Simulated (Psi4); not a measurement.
# B2H2F2 (SMILES BB(F)F): LC-VV10/6-311G(2df,2pd) (density fitting)

Aim: the vertical singlet–triplet gap of B2H2F2 at LC-VV10/6-311G(2df,2pd) (density fitting), from 2 runs. The job is set up through a Python script.

The results are computed with Psi4 1.11.

1 further run of the same task is left out (it didn't finish).

### Step 1. Starting point

B2H2F2 has 6 atoms, charge 0, and is taken as a singlet. As SMILES, `BB(F)F`. The shape is that of a GFN2-xTB optimisation.

Bond lengths: B1–B2 1.666 Å, B2–F3 1.327 Å, B2–F4 1.326 Å, B1–H5 1.168 Å, B1–H6 1.168 Å. Angles: B1–B2–F3 124.1°, B1–B2–F4 124.5°, F3–B2–F4 111.4°, B2–B1–H5 121.9°, B2–B1–H6 121.9°, H5–B1–H6 116.2°.

### Step 2. A single-point energy at LC-VV10/6-311G(2df,2pd) (density fitting)

calc.py reads:

```python
import psi4

psi4.set_memory('1600 MB')
psi4.set_num_threads(1)
psi4.set_output_file('output.dat', False)

m = psi4.geometry("""
B
B 1 1.666457
F 2 1.326909 1 124.07742
F 2 1.32568 3 111.37987 1 -179.86993
H 1 1.167988 2 121.93273 4 -90.71112
H 1 1.167937 5 116.20467 2 179.58625
""")

psi4.set_options({
    'basis': '6-311G(2df,2pd)',
    'scf_type': 'df',
})

energy_value, wavefunction = psi4.energy('lc-vv10', molecule=m, return_wfn=True)
print(f'total energy {energy_value:.8f} hartree = {energy_value * 27.211386:.5f} eV')
```

On the command line:

```sh
python calc.py
```

output.dat:

```text
[...]
  Running in c1 symmetry.
[...]
  Nuclear repulsion =   93.948548876447589
[...]
  Multiplicity = 1
[...]
  Nalpha       = 15
  Nbeta        = 15
[...]
    Number of basis functions: 148
[...]
   @DF-RKS iter   1:  -250.40642755160064   -1.01641e+00   2.87201e-03 ADIIS/DIIS
[...]
   @DF-RKS iter   8:  -250.46350616470374   -1.02266e-08   3.38034e-07 DIIS
[...]
    Orbital Energies [Eh]
    ---------------------
    Doubly Occupied:
       1A    -24.498607     2A    -24.498217     3A     -6.839392
       4A     -6.772543     5A     -1.380605     6A     -1.340691
       7A     -0.736148     8A     -0.695119     9A     -0.664442
      10A     -0.632601    11A     -0.614279    12A     -0.568322
      13A     -0.548442    14A     -0.499507    15A     -0.462438
[...]
  @DF-RKS Final Energy:  -250.46350616470374
   => Energetics <=
    Nuclear Repulsion Energy =             93.9485488764475889
    One-Electron Energy =                -532.7374240780233094
    Two-Electron Energy =                 211.1414627312815071
    DFT Exchange-Correlation Energy =     -22.9322219668071092
    Empirical Dispersion Energy =           0.0000000000000000
    VV10 Nonlocal Energy =                  0.1161282723975719
    Total Energy =                       -250.4635061647037446
[...]
 Multipole Moments:
 ------------------------------------------------------------------------------------
     Multipole            Electronic (a.u.)      Nuclear  (a.u.)        Total (a.u.)
 ------------------------------------------------------------------------------------
 L = 1.  Multiply by 2.5417464519 to convert [e a0] to [Debye]
 Dipole X            :         -0.0009831           -0.0002486           -0.0012317
 Dipole Y            :          0.0104588           -0.0048024            0.0056564
 Dipole Z            :          3.3779895           -3.9340557           -0.5560661
 Magnitude           :                                                    0.5560963
[...]
```

On the terminal:

```text
total energy -250.46350616 hartree = -6815.45915 eV
```

Run time: 91 s. Hardware: 1 thread of Intel Xeon Platinum 8259CL at 2.50GHz (Skylake/Cascade Lake), shared host; peak memory 0.83 GiB.

### Step 3. The triplet at the same level

b2f2h2.py reads:

```python
import psi4

psi4.set_memory('1600 MB')
psi4.set_num_threads(1)
psi4.core.set_output_file('run.log', False)

molecule = psi4.geometry("""
0 3
B     -0.384060     0.723310    -0.312960
B      0.345050    -0.650110     0.286370
F      0.646000    -1.713150    -0.448520
F      0.700630    -0.821130     1.551970
H     -1.545580     0.840870    -0.348270
H      0.237960     1.620200    -0.728600
units angstrom
""")

psi4.set_options({
    'basis': '6-311G(2df,2pd)',
    'reference': 'uks',
    'scf_type': 'df',
})

result = psi4.energy('lc-vv10', molecule=molecule)
print(f'lc-vv10 energy: {result:.10f} Eh')
```

On the command line:

```sh
python b2f2h2.py
```

run.log:

```text
[...]
  Running in c1 symmetry.
[...]
  Nuclear repulsion =   93.948527783027771
[...]
  Multiplicity = 3
[...]
  Nalpha       = 16
  Nbeta        = 14
[...]
    Number of basis functions: 148
[...]
   @DF-UKS iter   1:  -250.23926722805481   -8.49252e-01   2.65349e-03 ADIIS/DIIS
[...]
   @DF-UKS iter  10:  -250.30143379490244   -7.27514e-08   5.67659e-07 DIIS
[...]
   @S^2 Observed:                2.005728815E+00
[...]
    Orbital Energies [Eh]
    ---------------------
    Alpha Occupied:
       1A    -24.547293     2A    -24.546724     3A     -6.943649
       4A     -6.750762     5A     -1.427164     6A     -1.386887
       7A     -0.796200     8A     -0.742512     9A     -0.715825
      10A     -0.675327    11A     -0.648683    12A     -0.608391
      13A     -0.591193    14A     -0.528555    15A     -0.501272
      16A     -0.307090
    Alpha Virtual:
      17A      0.046178    18A      0.166029    19A      0.215690
      20A      0.227862    21A      0.251419    22A      0.269700
      23A      0.316835    24A      0.327123    25A      0.334536
[...]
  @DF-UKS Final Energy:  -250.30143379490244
   => Energetics <=
    Nuclear Repulsion Energy =             93.9485277830277710
    One-Electron Energy =                -531.5794437673050652
    Two-Electron Energy =                 210.0945326424494226
    DFT Exchange-Correlation Energy =     -22.8807134788627664
    Empirical Dispersion Energy =           0.0000000000000000
    VV10 Nonlocal Energy =                  0.1156630257881889
    Total Energy =                       -250.3014337949024366
[...]
 Multipole Moments:
 ------------------------------------------------------------------------------------
     Multipole            Electronic (a.u.)      Nuclear  (a.u.)        Total (a.u.)
 ------------------------------------------------------------------------------------
 L = 1.  Multiply by 2.5417464519 to convert [e a0] to [Debye]
 Dipole X            :          1.7806082           -1.7215616            0.0590466
 Dipole Y            :         -3.3525023            3.2402094           -0.1122930
 Dipole Z            :          1.4700527           -1.4191869            0.0508658
 Magnitude           :                                                    0.1366877
[...]
```

On the terminal:

```text
lc-vv10 energy: -250.3014337949 Eh
```

It took 2 min on 1 thread of Intel Xeon Platinum 8259CL at 2.50GHz (Skylake/Cascade Lake), shared host; peak memory 0.83 GiB.

### Step 4. What came out

Level: LC-VV10/6-311G(2df,2pd) (density fitting).

```
                                        quantity          value
                           singlet: total energy  -250.46351 Eh
                          singlet: dipole moment         1.41 D
                            singlet: HOMO energy      -12.58 eV
                            singlet: LUMO energy        0.19 eV
                          singlet: HOMO–LUMO gap       12.78 eV
                           triplet: total energy  -250.30143 Eh
                          triplet: dipole moment         0.35 D
     triplet: HOMO energy (highest over α and β)       -8.36 eV
      triplet: LUMO energy (lowest over α and β)       -4.24 eV
                                   triplet: ⟨S²⟩          2.006
vertical energy of the triplet above the singlet       4.410 eV
```

What this shows: At this shape the triplet lies 4.41 eV (426 kJ/mol) above the singlet.
